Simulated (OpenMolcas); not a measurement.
# Eu³⁺ among point charges: CASSCF levels and susceptibility

Aim: the splitting of the states of Eu³⁺ in the field of 6 point charges, its lowest levels with spin-orbit coupling and its magnetic susceptibility.

Method: state-averaged CASSCF, spin-orbit coupling by RASSI with atomic mean-field integrals. Code: OpenMolcas 26.06.

### 1 Starting point

```
Species                           : Eu³⁺ (europium, Z = 63, 60 electrons)
Basis                             : ANO-RCC-VTZP [8s7p5d3f2g1h], 104 functions
Scalar Hamiltonian                : DKH2, point nucleus
Inactive shells                   : 1s 2s 2p 3s 3p 3d 4s 4p 4d 5s 5p
Active space                      : 6 electrons in 7 orbitals (4f)
Some configurations of this space : 4f6
Orbitals                          : optimised for the highest spin of each parity, averaged over all roots
```

Outer shells as boxes (Hund's rule):

4f6
```
4f [↑ ][↑ ][↑ ][↑ ][↑ ][↑ ][  ]
```

The ion sits among 6 point charges of -2 e arranged as an octahedron (Oh), 2.6 Å from the ion.

The work runs as a chain of OpenMolcas steps in one folder; each step below is one input file. Labels, J, g values, rates, χT and fits are worked out afterwards by a script from the matrices that RASSI stores. The input lists half of the charges; inversion (Group=XYZ) makes the rest.

### 2 One- and two-electron integrals

File a.inp:

```
&GATEWAY
Coord
1

Eu 0.0 0.0 0.0
Basis=ANO-RCC-VTZP
Group=XYZ
NoMove
AngMom=0.0 0.0 0.0
AMFI
XField
3 Angstrom 0
2.600000 0.000000 0.000000 -2.000000
0.000000 2.600000 0.000000 -2.000000
0.000000 0.000000 2.600000 -2.000000
&SEWARD
```

Command:

```console
$ OMP_NUM_THREADS=1 MOLCAS_MEM=2252 MOLCAS_PROJECT=a pymolcas a.inp > a.log
```

The program printed:

```text
Basis set label: EU.ANO-RCC...8S7P5D3F2G1H.

      Electronic valence basis set:
      ------------------
      Associated Effective Charge  63.000000 au
      Associated Actual Charge     63.000000 au
      Nuclear Model: Point charge

      Shell  nPrim  nBasis  Cartesian Spherical Contaminant
         s      25       8        X
         p      22       7        X
         d      15       5                 X
         f      11       3                 X
         g       4       2                 X
         h       2       1                 X
                  Relativistic Douglas-Kroll-Hess integrals:
                    - DKH order of Hamiltonian: 2
                    - DKH order of Properties : 0
                  Atomic mean-field integrals
```

### 3 CASSCF: septets of even parity, 7 roots

File a.inp:

```
&RASSCF
FileOrb=start.orb
Symmetry=1
Spin=7
nActEl=6 0 0
Inactive=15 12
Ras2=0 7
CIRoot=7 7 1
SDav=7
CIMx=300
Iter=120 100
PrWF=0.3
OrbListing=Nothing
MaxOrb=0
>>> COPY $Project.JobIph JOB001
```

start.orb holds the contracted functions of the basis, ordered by shell, or the orbitals of the step before.

The program printed, shortened:

```text
[...]
      Number of active orbitals                  7
[...]
      Spin quantum number                      3.0
[...]
      Active orbitals                            0   7
[...]
      Number of CSFs                             7
      Number of root(s) required                 7
[...]
      Convergence after 11 iterations
[...]
      Natural orbitals and occupation numbers for root  1
      sym 2:   1.000000   1.000000   1.000000   1.000000   1.000000   1.000000  -0.000000
      Natural orbitals and occupation numbers for root  2
      sym 2:   0.000000   1.000000   1.000000   1.000000   1.000000   1.000000   1.000000
      Natural orbitals and occupation numbers for root  3
      sym 2:   1.000000   1.000000   1.000000   0.000000   1.000000   1.000000   1.000000
::    RASSCF root number  1 Total energy: -10840.86300690
::    RASSCF root number  2 Total energy: -10840.86300690
::    RASSCF root number  3 Total energy: -10840.86300690
::    RASSCF root number  4 Total energy: -10840.86184722
::    RASSCF root number  5 Total energy: -10840.86184722
::    RASSCF root number  6 Total energy: -10840.86184722
::    RASSCF root number  7 Total energy: -10840.86072508
```

### 4 CASSCF: quintets of even parity, 140 roots

File a.inp:

```
&RASSCF
FileOrb=start.orb
Symmetry=1
Spin=5
nActEl=6 0 0
Inactive=15 12
Ras2=0 7
CIRoot=140 140 1
SDav=140
CIMx=300
Iter=120 100
PrWF=0.3
OrbListing=Nothing
MaxOrb=0
CIOnly
>>> COPY $Project.JobIph JOB002
```

Command:

```console
$ OMP_NUM_THREADS=1 MOLCAS_MEM=2252 MOLCAS_PROJECT=a pymolcas a.inp > a.log
```

The program printed, shortened:

```text
[...]
      Number of active orbitals                  7
[...]
      Spin quantum number                      2.0
[...]
      Active orbitals                            0   7
[...]
      Number of CSFs                           140
      Number of root(s) required               140
[...]
      Natural orbitals and occupation numbers for root  1
      sym 2:   0.768556   0.894101   0.908373   0.921585   0.908635   0.830185   0.768566
      Natural orbitals and occupation numbers for root  2
      sym 2:   0.777503   0.915080   0.925173   0.769606   0.820529   0.887279   0.904830
      Natural orbitals and occupation numbers for root  3
      sym 2:   0.905847   0.914129   0.924957   0.769521   0.777454   0.887583   0.820509
::    RASSCF root number  1 Total energy: -10840.75188349
::    RASSCF root number  2 Total energy: -10840.75188349
::    RASSCF root number  3 Total energy: -10840.75188349
[...]
::    RASSCF root number 27 Total energy: -10840.73014603
::    RASSCF root number 28 Total energy: -10840.73014603
::    RASSCF root number 29 Total energy: -10840.72953455
::    RASSCF root number 30 Total energy: -10840.72953455
```

CIOnly: the orbitals of an earlier block are kept, and only the CI is solved.

### 5 Reference wave functions, triplets of even parity, 162 roots

File a.inp:

```
&RASSCF
FileOrb=start.orb
Symmetry=1
Spin=3
nActEl=6 0 0
Inactive=15 12
Ras2=0 7
CIRoot=162 162 1
SDav=588
CIMx=300
Iter=120 100
PrWF=0.3
OrbListing=Nothing
MaxOrb=0
CIOnly
>>> COPY $Project.JobIph JOB003
```

The program printed, shortened:

```text
[...]
      Number of active orbitals                  7
[...]
      Spin quantum number                      1.0
[...]
      Active orbitals                            0   7
[...]
      Number of CSFs                           588
      Number of root(s) required               162
[...]
      Natural orbitals and occupation numbers for root  1
      sym 2:   0.842567   0.862321   0.872973   0.844541   0.869019   0.865055   0.843525
      Natural orbitals and occupation numbers for root  2
      sym 2:   0.842632   0.862413   0.873110   0.844556   0.868883   0.865011   0.843395
      Natural orbitals and occupation numbers for root  3
      sym 2:   0.845040   0.860675   0.867298   0.844859   0.870773   0.869690   0.841665
::    RASSCF root number  1 Total energy: -10840.65846508
::    RASSCF root number  2 Total energy: -10840.65846508
::    RASSCF root number  3 Total energy: -10840.65846508
[...]
::    RASSCF root number 27 Total energy: -10840.64913066
::    RASSCF root number 28 Total energy: -10840.64906875
::    RASSCF root number 29 Total energy: -10840.64906875
::    RASSCF root number 30 Total energy: -10840.64906875
```

CIOnly: the orbitals of an earlier block are kept, and only the CI is solved.

### 6 State interaction with spin-orbit coupling

File a.inp:

```
&RASSI
NrOfJobIphs=3 7 77 3
1 2 3 4 5 6 7
1 2 3 4 5 6 7 8 9 10 11 12 13 14 15 16 17 18 19 20 21 22 23 24 25 26 27
28 29 30 31 32 33 34 35 36 37 38 39 40 41 42 43 44 45 46 47 48 49 50 51
52 53 54 55 56 57 58 59 60 61 62 63 64 65 66 67 68 69 70 71 72 73 74 75
76 77
1 2 3
IphNames
JOB001
JOB002
JOB003
EJob
SpinOrbit
DIPRint=1.0
SOCoupling=1000.0
Subsets=2
Property=9
'ANGMOM' 1 'ANGMOM' 2 'ANGMOM' 3 'MLTPL  1' 1 'MLTPL  1' 2 'MLTPL  1' 3
'AMFI' 1 'AMFI' 2 'AMFI' 3
SOProperty=3
'ANGMOM' 1 'ANGMOM' 2 'ANGMOM' 3
```

The program printed, shortened:

```text
SPIN-FREE ENERGIES:
  (Shifted by EMIN (a.u.) =     -10840.8630069023)
 SF State       Relative EMIN(au)   Rel lowest level(eV)    D:o, cm**(-1)      L_eff
     1             0.0000000000        0.0000000000              0.0000         3.0
     2             0.0000000000        0.0000000000              0.0000         3.0
     3             0.0000000000        0.0000000000              0.0000         3.0
     4             0.0011596838        0.0315566028            254.5212         3.0
     5             0.0011596838        0.0315566028            254.5212         3.0
     6             0.0011596838        0.0315566028            254.5212         3.0
     7             0.0022818248        0.0620916167            500.8027         3.0
     8             0.1111234083        3.0238219851          24388.7691         2.0
     9             0.1111234083        3.0238219851          24388.7691         2.0
    10             0.1111234083        3.0238219851          24388.7691         2.0
[...]
Eigenvalues of complex Hamiltonian:
   -----------------------------------
  (Shifted by EMIN (a.u.) =     -10840.8630069023)
 SO State       Relative EMIN(au)   Rel lowest level(eV)    D:o, cm**(-1)     J-value
     1            -0.0172751291        0.0000000000              0.0000         0.0
     2            -0.0155766173        0.0462188607            372.7803         0.6
     3            -0.0155766173        0.0462188606            372.7803         0.6
     4            -0.0155766173        0.0462188605            372.7803         1.0
     5            -0.0128676820        0.1199327447            967.3228         2.0
     6            -0.0128676821        0.1199327441            967.3228         1.0
     7            -0.0122628467        0.1363911531           1100.0688         1.8
     8            -0.0122628467        0.1363911538           1100.0688         1.1
     9            -0.0122628467        0.1363911531           1100.0688         1.8
    10            -0.0086463204        0.2348018466           1893.8046         2.4
    11            -0.0084098913        0.2412354104           1945.6948         2.4
[...]
```

Time for these steps: 1.7 min (1 thread of Arm Neoverse N1, shared host).

States without spin-orbit coupling:

```csv
state,degeneracy,E (cm-1),free-ion L (%)
7T1,3,0,F (100)
7T2,3,255,F (100)
7A2,1,501,F (100)
5T2,3,24389,D (100)
5E,2,24459,D (100)
5T2,3,27700,L (100)
5E,2,27724,L (100)
5T1,3,27798,L (100)
5T2,3,27902,L (100)
5E,2,28125,L (100)
5T1,3,28136,L (100)
5A1,1,28154,L (100)
5A1,1,29079,G (100)
5T1,3,29125,G (100)
5E,2,29160,G (100)
5T2,3,29294,G (100)
5T1,3,33514,H (100)
5T2,3,33618,H (100)
5E,2,33834,H (100)
5T1,3,33880,H (100)
```

With spin-orbit coupling:

| E (cm-1) | Degeneracy | Label | 2S+1 | J | abs mJ (%) |
| --- | --- | --- | --- | --- | --- |
| 0.0 | 1 | A1 | 7 | 0.06 | 0 (100) |
| 372.8 | 3 | T1 | 7 | 1.03 | 1 (66) |
| 967.3 | 2 | E | 7 | 2.01 | 2 (50) |
| 1100 | 3 | T2 | 7 | 2.03 | 1 (66) |
| 1894 | 1 | A2 | 7 | 3.01 | 2 (100) |
| 1946 | 3 | T2 | 7 | 3.00 | 1 (42) |
| 1976 | 3 | T1 | 7 | 3.01 | 3 (42) |
| 2873 | 3 | T2 | 7 | 4.00 | 3 (58) |
| 3006 | 2 | E | 7 | 4.00 | 2 (50) |
| 3042 | 3 | T1 | 7 | 4.00 | 1 (58) |
| 3083 | 1 | A1 | 7 | 4.00 | 0 (58) |
| 4048 | 3 | T1 | 7 | 5.00 | 3 (58) |
| 4066 | 2 | E | 7 | 5.00 | 2 (50) |
| 4128 | 3 | T2 | 7 | 5.02 | 2 (33) |
| 4195 | 3 | T1 | 7 | 5.00 | 5 (35) |
| 5268 | 2 | E | 7 | 5.99 | 0 (44) |
| 5280 | 3 | T2 | 7 | 5.99 | 1 (53) |
| 5311 | 1 | A2 | 7 | 6.00 | 2 (69) |
| 5433 | 3 | T2 | 7 | 5.98 | 5 (41) |
| 5457 | 3 | T1 | 7 | 5.99 | 4 (33) |
| 5477 | 1 | A1 | 7 | 5.99 | 4 (87) |
| 20708 | 1 | A1 | 5 | 0.00 | 0 (100) |
| 22263 | 3 | T1 | 5 | 1.00 | 1 (67) |
| 24909 | 3 | T2 | 5 | 2.00 | 1 (67) |

The table of states holds 20 of 36 computed; the rest, higher up, is left out.

Powder χT (cm³ K/mol): 0.01 at 2 K, 0.03 at 5 K, 0.05 at 10 K, 0.11 at 20 K, 0.27 at 50 K, 0.55 at 100 K, 0.81 at 150 K, 1.01 at 200 K, 1.17 at 250 K, 1.31 at 300 K.

Orbitals of the lowest block (energies include the constant potential of the surroundings):

```csv
shell,space,energy (hartree),mean occupation,⟨r²⟩ (bohr²)
1s,inactive,-1788.3758,2.000,0.000645
2s,inactive,-297.0908,2.000,0.0106
2p,inactive,-264.9134,6.000,0.00853
3s,inactive,-66.2482,2.000,0.0706
3p,inactive,-55.9601,6.000,0.0707
3d,inactive,-41.9273,10.000,0.0598
4s,inactive,-12.9743,2.000,0.361
4p,inactive,-9.4728,6.000,0.406
4d,inactive,-4.4135,10.000,0.496
4f,RAS2,,6.000,0.911
5s,inactive,-0.6274,2.000,2.13
5p,inactive,0.3441,6.000,2.78
```

### 7 What came out

| quantity | value |
| --- | --- |
| method | CASSCF |
| spin-free ground state | 7T1, 3-fold in its orbital part |
| first state of the same spin within the active space | 7T2 at 255 cm⁻¹ |
| lowest level | 1-fold A1 |
| next level | 372.8 cm⁻¹ |
| χT at 300 K | 1.31 cm³ K/mol |
| effective moment at 300 K | 3.23 μB |

The spin-free ground state (7T1) comes to 100 % from free-ion F terms and keeps the highest spin of the shell. The quintets, triplets rest on orbitals optimised for another spin in at least one step, which raises them against the optimised states. Not all states of the active space went into the spin-orbit step. High states of lower spin are left out of the spin-orbit mixing, and CASSCF puts spin-flip levels too high. This is an electrostatic model: the charges have no orbitals.
